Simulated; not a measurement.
Consider vertical energies of changing the electron count of C2H6BClGe, SMILES C[B]1[CH2][GeH]1[Cl] (the DFT code, driven from Python).

The script, `ip.py`:
```python
"""Vertical ionisation energy of C2H6BClGe."""

import dft


def total_energy(molecule, charge=0, unpaired=0):
    calc = molecule.calculation().basis(gaussian="cc-pVDZ").functional("r2scan")
    if charge:
        calc = calc.charge(charge)
    if unpaired:
        calc = calc.spin("collinear", total=unpaired)
    report = calc.run(threads=1, backend="cpu").report
    if report["published_state_doubts"]:
        print("  doubts:", report["published_state_doubts"])
    return report["free_energy_ev"]


def main() -> None:
    geometry_ang = [
        ("C", (-1.5049, 0.6498, -0.7273)),
        ("B", (-0.2329, 0.001, -0.214)),
        ("C", (1.0493, -0.8032, -0.4736)),
        ("Ge", (1.2006, -0.4775, 1.3622)),
        ("Cl", (2.0522, 1.3606, 1.9723)),
        ("H", (-1.2925, 1.4843, -1.4912)),
        ("H", (-2.058, 1.1703, 0.1156)),
        ("H", (-2.1692, -0.0524, -1.2129)),
        ("H", (1.847, -0.2262, -0.9974)),
        ("H", (0.902, -1.862, -0.713)),
        ("H", (0.2717, -1.3018, 2.3999)),
    ]
    c2h6bclge = dft.Crystal.molecule()
    for symbol, xyz in geometry_ang:
        c2h6bclge = c2h6bclge.atom(symbol, xyz)

    # delta-SCF style differences, no relaxation
    parent = total_energy(c2h6bclge, 0, 0)
    cation = total_energy(c2h6bclge, 1, 1)
    print(f"E(N)   = {parent:.5f} eV")
    print(f"E(N-1) = {cation:.5f} eV  (1 unpaired)")
    print(f"vertical ionisation energy {cation - parent:.3f} eV")


if __name__ == "__main__":
    main()
```

What does it cost to change the electron count at this fixed geometry?

At this unrelaxed geometry removing an electron costs 6.75 eV.

The output:

```console
$ python ip.py
E(N)   = -71883.99668 eV
E(N-1) = -71877.25049 eV  (1 unpaired)
vertical ionisation energy 6.746 eV
```

What to keep in mind:
- Total energies depend on the basis set; only differences at equal settings carry meaning.
- The geometry is a force-field or estimated start, not a minimum of this method, and the basis set is short of its limit. All parts are taken at fixed geometry, without zero-point energy. At an unrelaxed start these energies can be a whole eV from those at the minimum, and a small affinity can change sign.
- Timing: 28 s on 1 thread of Arm Neoverse V2, with other jobs on the host, peak memory 0.32 GiB.
